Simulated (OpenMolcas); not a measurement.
# A workflow on [CuH3BrO3]2− ([Cu(OH)3Br]2-), part 2 of 2

OpenMolcas 26.06. The steps go on from the part before.

## 4. The energy at CASPT2[IPEA 0](9,5)/ANO-RCC-VDZP (DKH2, RICD fitting, ipea shift 0 Eh, pt2 variant SS) (run 7)

Input file struct.xyz:

```xyz
8

Cu    -0.147210    -0.144330    -0.000280
O      1.550520     0.343330     0.700040
H      2.154230    -0.365430     0.448190
O     -0.187060     1.185170    -1.364830
H      0.584470     1.742420    -1.222930
O     -1.635790     0.233590     1.124430
H     -2.164160    -0.573070     1.100590
Br    -0.155000    -2.421680    -0.785200
```

Input file step7.inp:

```
* BrCuH3O3 CASPT2

&gateway
  coord=struct.xyz
  basis=ANO-RCC-VDZP
  group=NoSym
  ricd

&seward

&rasscf
  fileorb=$CurrDir/step2.RasOrb
  spin=2
  nactel=9 0 0
  inactive=42
  ras2=5
  orblisting=Few
  orbappear=Compact

&caspt2
  ipea=0
  imaginary=0.2
```

The run is started by

```bash
$ export MOLCAS_MEM=1860
$ pymolcas step7.inp > step7.log
```

Output (excerpt; [...] marks lines left out):

```text
--- Start Module: gateway ---
[...]
--- Stop Module: gateway /rc=_RC_ALL_IS_WELL_ ---
[...]
      Basis functions          118
[...]
--- Start Module: rasscf ---
[...]
      Number of active orbitals                  5
[...]
      Spin quantum number                      0.5
[...]
      Active orbitals                            5
[...]
      Number of CSFs                             5
[...]
      Number of root(s) required                 1
[...]
      Convergence after 13 iterations
[...]
      printout of CI-coefficients larger than  0.05 for root  1
      energy=   -4484.049999
      conf/sym  11111     Coeff  Weight
             1  2222u   1.00000 1.00000
      Natural orbitals and occupation numbers for root  1
      sym 1:   2.000000   2.000000   2.000000   2.000000   1.000000
      ************************************************************************************************************************
      *                                                    Final results                                                     *
[...]
::    RASSCF root number  1 Total energy:  -4484.04999934
[...]
      Total electronic charge=   93.000000
      Total            charge=   -2.000000
[...]
      Dipole Moment (debye):
      Origin of the operator (angstrom)=   -0.1310   -0.8877   -0.2816
                   X=  7.7145E-01               Y= -7.1403E+00               Z= -1.3740E+00           Total=  7.3121E+00
      Center of Charge (angstrom)
[...]
--- Stop Module: rasscf /rc=_RC_ALL_IS_WELL_ ---
[...]
--- Start Module: caspt2 ---
[...]
      E2 (Variational):          -1.1513410965
      Total energy:           -4485.2013404427
[...]
      Reference weight:           0.75447
[...]
::    CASPT2 Root  1     Total energy:  -4485.20134044
[...]
--- Stop Module: caspt2 /rc=_RC_ALL_IS_WELL_ ---
[...]
```

Run time: 31 s. Hardware: 1 thread of Arm Neoverse V1, shared host; peak memory 0.27 GiB.

Runs 8 to 9 aren't shown in full; the table further down has their settings and results.

## 5. The vertical excitations at CASPT2(9,5)/ANO-RCC-VDZP (DKH2, RICD fitting, ipea shift 0.25 Eh, pt2 variant RMS, 5 states averaged, sigma1 shift 0.2) (run 10)

struct.xyz is that of step 4.

Input file step10.input:

```
&GATEWAY
  COORD = struct.xyz
  BASIS = ANO-RCC-VDZP
  GROUP = NoSym
  RICD

&SEWARD

&RASSCF
  FILEORB = $CurrDir/step2.RasOrb
  SPIN = 2
  NACTEL = 9 0 0
  INACTIVE = 42
  RAS2 = 5
  CIROOT = 5 5 1
  ORBLISTING = Few
  ORBAPPEAR = Compact

&CASPT2
  RMULTISTATE = all
  SIG1 = 0.2
  CONVERGENCE = 0.0001
```

The run is started by

```bash
$ export MOLCAS_MEM=1860
$ pymolcas step10.input > step10.log
```

Output:

```text
--- Start Module: gateway ---

                                              &GATEWAY

                       available to each process: 1.9 GB of memory, 1 thread

++    Symmetry information:
      ---------------------

                    Character Table for C1

                             E
                    a        1  x, y, xy, Rz, z, xz, Ry, yz, Rx, I
--

++    Basis set information:
      ----------------------

      Basis set label: CU.ANO-RCC...5S4P2D1F.

      Electronic valence basis set:
      ------------------
      Associated Effective Charge  29.000000 au
      Associated Actual Charge     29.000000 au
      Nuclear Model: Point charge

      Shell  nPrim  nBasis  Cartesian Spherical Contaminant
         s      21       5        X
         p      15       4        X
         d      10       2                 X
         f       6       1                 X

      Basis set label: O.ANO-RCC...3S2P1D.

      Electronic valence basis set:
      ------------------
      Associated Effective Charge   8.000000 au
      Associated Actual Charge      8.000000 au
      Nuclear Model: Point charge

      Shell  nPrim  nBasis  Cartesian Spherical Contaminant
         s      14       3        X
         p       9       2        X
         d       4       1                 X

      Basis set label: H.ANO-RCC...2S1P.

      Electronic valence basis set:
      ------------------
      Associated Effective Charge   1.000000 au
      Associated Actual Charge      1.000000 au
      Nuclear Model: Point charge

      Shell  nPrim  nBasis  Cartesian Spherical Contaminant
         s       8       2        X
         p       4       1        X

      Basis set label: O.ANO-RCC...3S2P1D.

      Electronic valence basis set:
      ------------------
      Associated Effective Charge   8.000000 au
      Associated Actual Charge      8.000000 au
      Nuclear Model: Point charge

      Shell  nPrim  nBasis  Cartesian Spherical Contaminant
         s      14       3        X
         p       9       2        X
         d       4       1                 X

      Basis set label: H.ANO-RCC...2S1P.

      Electronic valence basis set:
      ------------------
      Associated Effective Charge   1.000000 au
      Associated Actual Charge      1.000000 au
      Nuclear Model: Point charge

      Shell  nPrim  nBasis  Cartesian Spherical Contaminant
         s       8       2        X
         p       4       1        X

      Basis set label: O.ANO-RCC...3S2P1D.

      Electronic valence basis set:
      ------------------
      Associated Effective Charge   8.000000 au
      Associated Actual Charge      8.000000 au
      Nuclear Model: Point charge

      Shell  nPrim  nBasis  Cartesian Spherical Contaminant
         s      14       3        X
         p       9       2        X
         d       4       1                 X

      Basis set label: H.ANO-RCC...2S1P.

      Electronic valence basis set:
      ------------------
      Associated Effective Charge   1.000000 au
      Associated Actual Charge      1.000000 au
      Nuclear Model: Point charge

      Shell  nPrim  nBasis  Cartesian Spherical Contaminant
         s       8       2        X
         p       4       1        X

      Basis set label: BR.ANO-RCC...5S4P2D.

      Electronic valence basis set:
      ------------------
      Associated Effective Charge  35.000000 au
      Associated Actual Charge     35.000000 au
      Nuclear Model: Point charge

      Shell  nPrim  nBasis  Cartesian Spherical Contaminant
         s      20       5        X
         p      17       4        X
         d      11       2                 X
--

++    Molecular structure info:
      -------------------------

                    ************************************************
                    **** Cartesian Coordinates / bohr, angstrom ****
                    ************************************************

     Center  Label                x              y              z                     x              y              z
        1      CU1             -0.278187      -0.272744      -0.000529             -0.147210      -0.144330      -0.000280
        2      O2               2.930058       0.648800       1.322884              1.550520       0.343330       0.700040
        3      H3               4.070905      -0.690563       0.846956              2.154230      -0.365430       0.448190
[... 4 lines of this table left out ...]
        8      BR8             -0.292908      -4.576312      -1.483813             -0.155000      -2.421680      -0.785200

                    ***************************************
                    *    InterNuclear Distances / bohr    *
                    ***************************************

               1 CU1           2 O2            3 H3            4 O4            5 H5            6 O6
    1 CU1      0.000000
    2 O2       3.590752        0.000000
    3 H3       4.450550        1.822616        0.000000
    4 O4       3.600985        5.342135        6.316617        0.000000
    5 H5       4.467935        4.850570        5.885464        1.818386        0.000000
    6 O6       3.597270        6.077966        7.362752        5.732053        6.738728        0.000000
    7 H7       4.417200        7.269695        8.262498        6.834078        8.087323        1.822820
    8 BR8      4.552037        6.750322        6.290818        6.903676        8.034815        6.784586

               7 H7            8 BR8
    7 H7       0.000000
    8 BR8      6.270442        0.000000

[... 123 lines left out ...]
      weights                                0.200 0.200 0.200 0.200 0.200
[... 37 lines left out ...]
      Convergence after  4 iterations
[... 10 lines left out ...]
      printout of CI-coefficients larger than  0.05 for root  1
[... 1 line left out ...]
      conf/sym  11111     Coeff  Weight
[... 7 lines left out ...]
      energy=   -4484.039716
[... 7 lines left out ...]
      printout of CI-coefficients larger than  0.05 for root  3
[... 1 line left out ...]
      conf/sym  11111     Coeff  Weight
[... 6 lines left out ...]
      energy=   -4484.022883
[... 7 lines left out ...]
      printout of CI-coefficients larger than  0.05 for root  5
[... 1 line left out ...]
      conf/sym  11111     Coeff  Weight
[... 9 lines left out ...]
      Natural orbitals and occupation numbers for root  2
[... 5 lines left out ...]
      Natural orbitals and occupation numbers for root  4
[... 6 lines left out ...]
      *                                                    Final results                                                     *
[... 6 lines left out ...]
      RASSCF energy for state  5                  -4484.02128704
[... 12 lines left out ...]
::    RASSCF root number  1 Total energy:  -4484.04727552
[... 1 line left out ...]
::    RASSCF root number  3 Total energy:  -4484.02719510
[... 1 line left out ...]
::    RASSCF root number  5 Total energy:  -4484.02128704
[... 101 lines left out ...]
      Dipole Moment (debye):
[... 127 lines left out ...]
      Dipole Moment (debye):
[... 128 lines left out ...]
      Dipole Moment (debye):
[... 126 lines left out ...]
      Dipole Moment (debye):
[... 127 lines left out ...]
      Dipole Moment (debye):
[... 98 lines left out ...]
      Natural orbitals for root   2 are written to the RASORB.2 file
[... 1 line left out ...]
      Natural orbitals for root   4 are written to the RASORB.4 file
[... 1 line left out ...]
      Spin density orbitals for root   1 are written to the SPDORB.1 file
[... 1 line left out ...]
      Spin density orbitals for root   3 are written to the SPDORB.3 file
[... 1 line left out ...]
      Spin density orbitals for root   5 are written to the SPDORB.5 file
[... 90 lines left out ...]
 Compute H0 matrices for state    1
[... 24 lines left out ...]
      Reference energy:       -4484.0472755188
[... 5 lines left out ...]
      Reference weight:           0.75250
[... 50 lines left out ...]
  FINAL CASPT2 RESULT:
[... 5 lines left out ...]
      Total energy:           -4485.1864757205
[... 29 lines left out ...]
 Compute H0 matrices for state    3
[... 24 lines left out ...]
      Reference energy:       -4484.0271951027
[... 5 lines left out ...]
      Reference weight:           0.75441
[... 50 lines left out ...]
  FINAL CASPT2 RESULT:
[... 5 lines left out ...]
      Total energy:           -4485.1630288576
[... 29 lines left out ...]
 Compute H0 matrices for state    5
[... 24 lines left out ...]
      Reference energy:       -4484.0212870413
[... 5 lines left out ...]
      Reference weight:           0.75514
[... 1 line left out ...]
      Contributions to the CASPT2 correlation energy
      Active & Virtual Only:         -0.2993073417
      One Inactive Excited:          -0.0635668023
      Two Inactive Excited:          -0.7777586037

++ Denominators, etc.
--------------------------------------------------------------------------------------------------------------
 Report on small energy denominators, large coefficients, and large energy contributions.
CASE  SYMM ACTIVE-MIX  NON-ACTIVE INDICES          DENOMINATOR     RHS VALUE       COEFFICIENT     CONTRIBUTION
VJTU     1  Mu1.0001  In1.034                       0.28047219      0.00000004     -0.00195824     -0.00000000
VJTU     1  Mu1.0001  In1.035                       0.24940883     -0.00000000     -0.00008278      0.00000000
VJTU     1  Mu1.0001  In1.036                       0.24370744     -0.00000003      0.00224452     -0.00000000
[... 6 lines of this table left out ...]
BJAIM    1  Se1.062 In1.040 Se1.062 In1.041         2.12639062     -0.07316165      0.03444150     -0.00251980
--

   (Skipping property calculation,
    use PROP keyword to activate)
--

  Total CASPT2 energies:

  State-specific CASPT2 energies obtained using
  rotated states do not have a well-defined physical
  meaning, however they can be extracted from the
  diagonal of the effective Hamiltonian.

++ Multi-State CASPT2 section:
********************************************************************************
  MULTI-STATE CASPT2 SECTION
--------------------------------------------------------------------------------

  Output diagonal energies have been shifted. Add    4485.0000000000000

  Effective Hamiltonian matrix (Symmetric):

                1               2               3               4               5
   1     -8970.19774227
   2         0.00014344  -8970.18636154
   3        -0.00002592     -0.00082041  -8970.17077483
   4         0.00030763      0.00186101     -0.00034706  -8970.16314299
   5         0.00222122     -0.00084729     -0.00076024     -0.00017403  -8970.16211008

       Total RMS-CASPT2 energies:
::    RMS-CASPT2 Root  1     Total energy:  -4485.19788596
::    RMS-CASPT2 Root  2     Total energy:  -4485.18657682
::    RMS-CASPT2 Root  3     Total energy:  -4485.17081671
::    RMS-CASPT2 Root  4     Total energy:  -4485.16299918
::    RMS-CASPT2 Root  5     Total energy:  -4485.16185305

       Eigenvectors:
            0.99789116      0.01725649      0.00617256      0.01917252      0.05924316
           -0.01576300      0.99487213     -0.04981134      0.07497082     -0.04334941
           -0.00137933      0.05159484      0.99367972     -0.06727950     -0.07355376
           -0.00831787     -0.07821888      0.05862244      0.98206072     -0.16103653
           -0.06239922      0.03393272      0.08151537      0.15824663      0.98146225

       In terms of the input states:
            0.99978377      0.01002182     -0.01490625     -0.01027081     -0.00207201
           -0.01072195      0.99885586     -0.04460529     -0.00161653     -0.01340748
            0.01365982      0.04458793      0.99617294     -0.07371216      0.00559614
            0.01102244      0.00356063      0.07365131      0.99133996     -0.10810359
            0.00306120      0.01362965      0.00176887      0.10818267      0.99403131

--

  THE ORIGINAL CI ARRAYS ARE NOW MIXED AS LINEAR
  COMBINATIONS, GIVEN BY THE EIGENVECTORS.
  A NEW JOBIPH FILE NAMED 'JOBMIX' IS PREPARED.
********************************************************************************

++ Mixed CI coefficients:
  The CI coefficients for the MIXED state nr.   1
--------------------------------------------------------------------------------
 CI COEFFICIENTS LARGER THAN  5.00E-02
  Occupation of active orbitals, and spin coupling
  of open shells. (u,d: Spin up or down).
  SGUGA info is (Midvert:IsyUp:UpperWalk/LowerWalk)
        Conf  SGUGA info        Occupation    Coefficient         Weight
           1  ( 1:1:   1/   1)   2222u           0.747617       0.558932
           2  ( 1:1:   2/   1)   222u2          -0.439345       0.193024
           3  ( 1:1:   3/   1)   22u22          -0.207929       0.043235
           4  ( 2:1:   1/   1)   2u222           0.237013       0.056175
           5  ( 2:1:   1/   2)   u2222           0.385532       0.148635

  The CI coefficients for the MIXED state nr.   2
--------------------------------------------------------------------------------
 CI COEFFICIENTS LARGER THAN  5.00E-02
  Occupation of active orbitals, and spin coupling
  of open shells. (u,d: Spin up or down).
  SGUGA info is (Midvert:IsyUp:UpperWalk/LowerWalk)
        Conf  SGUGA info        Occupation    Coefficient         Weight
           1  ( 1:1:   1/   1)   2222u          -0.339831       0.115485
           2  ( 1:1:   2/   1)   222u2          -0.521501       0.271964
           3  ( 1:1:   3/   1)   22u22          -0.292321       0.085452
           4  ( 2:1:   1/   1)   2u222          -0.656270       0.430690
           5  ( 2:1:   1/   2)   u2222           0.310499       0.096410

  The CI coefficients for the MIXED state nr.   3
--------------------------------------------------------------------------------
 CI COEFFICIENTS LARGER THAN  5.00E-02
  Occupation of active orbitals, and spin coupling
  of open shells. (u,d: Spin up or down).
  SGUGA info is (Midvert:IsyUp:UpperWalk/LowerWalk)
        Conf  SGUGA info        Occupation    Coefficient         Weight
           1  ( 1:1:   1/   1)   2222u           0.110078       0.012117
           2  ( 1:1:   2/   1)   222u2           0.058436       0.003415
           3  ( 1:1:   3/   1)   22u22           0.838521       0.703117
           4  ( 2:1:   1/   1)   2u222          -0.257547       0.066331
           5  ( 2:1:   1/   2)   u2222           0.463703       0.215020

  The CI coefficients for the MIXED state nr.   4
--------------------------------------------------------------------------------
 CI COEFFICIENTS LARGER THAN  5.00E-02
  Occupation of active orbitals, and spin coupling
  of open shells. (u,d: Spin up or down).
  SGUGA info is (Midvert:IsyUp:UpperWalk/LowerWalk)
        Conf  SGUGA info        Occupation    Coefficient         Weight
           1  ( 1:1:   1/   1)   2222u           0.450107       0.202596
           2  ( 1:1:   2/   1)   222u2          -0.197486       0.039001
           3  ( 1:1:   3/   1)   22u22           0.188889       0.035679
           4  ( 2:1:   1/   1)   2u222          -0.489225       0.239341
           5  ( 2:1:   1/   2)   u2222          -0.695257       0.483383

  The CI coefficients for the MIXED state nr.   5
--------------------------------------------------------------------------------
 CI COEFFICIENTS LARGER THAN  5.00E-02
  Occupation of active orbitals, and spin coupling
  of open shells. (u,d: Spin up or down).
  SGUGA info is (Midvert:IsyUp:UpperWalk/LowerWalk)
        Conf  SGUGA info        Occupation    Coefficient         Weight
           1  ( 1:1:   1/   1)   2222u          -0.332971       0.110870
           2  ( 1:1:   2/   1)   222u2          -0.701853       0.492597
           3  ( 1:1:   3/   1)   22u22           0.364030       0.132518
           4  ( 2:1:   1/   1)   2u222           0.455480       0.207462
           5  ( 2:1:   1/   2)   u2222          -0.237808       0.056553

--

--- Stop Module: caspt2 /rc=_RC_ALL_IS_WELL_ ---
--- Module caspt2 spent 19 seconds ---

.##################.
.# Happy landing! #.
.##################.

    Timing: Wall=39.01 User=35.74 System=3.25
```

Wall time 39 s (1 thread of Arm Neoverse V1, shared host); peak memory 0.27 GiB.

The roots found:

```csv
excited state,energy (eV)
1,0.308
2,0.737
3,0.949
4,0.981
```

## 6. All runs side by side

```csv
run,level,integral approximation,task,energy (Eh),wall time
1,ROHF/ANO-RCC-MB (DKH2),none,energy,-4483.697823,16 s
2,"CASSCF(9,5)/ANO-RCC-VDZP (DKH2, RICD fitting, 5 states averaged)",RICD,excited,-4484.047275,45 s
3,"CASSCF(9,5)/ANO-RCC-VDZP (DKH2, RICD fitting, multiplet size 2, 5 states averaged)",RICD,magnetism,-4484.047276,23 s
4,"CASPT2[IPEA 0](9,5)/ANO-RCC-VDZP (DKH2, RICD fitting, ipea shift 0 Eh, multiplet size 2, pt2 variant MS, 5 states averaged)",RICD,magnetism,-4485.199940,44 s
5,"PC-NEVPT2(9,5)/ANO-RCC-VDZP (DKH2, RICD fitting, pt2 variant QD-PC-NEVPT2, 5 states averaged)",RICD,excited,-4485.151989,35 s
6,"MC-PDFT[tLSDA](9,5)/ANO-RCC-VDZP (DKH2, RICD fitting, 5 states averaged)",RICD,excited,-4482.277748,29 s
7,"CASPT2[IPEA 0](9,5)/ANO-RCC-VDZP (DKH2, RICD fitting, ipea shift 0 Eh, pt2 variant SS)",RICD,energy,-4485.201340,31 s
8,"SC-NEVPT2(9,5)/ANO-RCC-VDZP (DKH2, RICD fitting, pt2 variant SC-NEVPT2)",RICD,energy,-4485.153213,29 s
9,"CASPT2(9,5)/ANO-RCC-VDZP (DKH2, RICD fitting, casscf solver NoQune, ipea shift 0.25 Eh, pt2 variant XMS, 5 states averaged)",RICD,excited,-4485.204074,40 s
10,"CASPT2(9,5)/ANO-RCC-VDZP (DKH2, RICD fitting, ipea shift 0.25 Eh, pt2 variant RMS, 5 states averaged, sigma1 shift 0.2)",RICD,excited,-4485.197886,39 s
```

## 7. Summary of results

This closing draws on all 2 parts.

| quantity | value |
| --- | --- |
| run 10, CASPT2(9,5)/ANO-RCC-VDZP: energy of the lowest of 5 roots | -4485.19789 Eh |
| run 10, CASPT2(9,5)/ANO-RCC-VDZP: lowest excitation energy within this active space | 0.31 eV |

In words: In run 1 the basis is minimal, so the values are rough. All runs together took 5.5 min, the longest 45 s.

A small anion of this charge may not be bound in the gas phase; the finite basis can hold electrons that would leave.
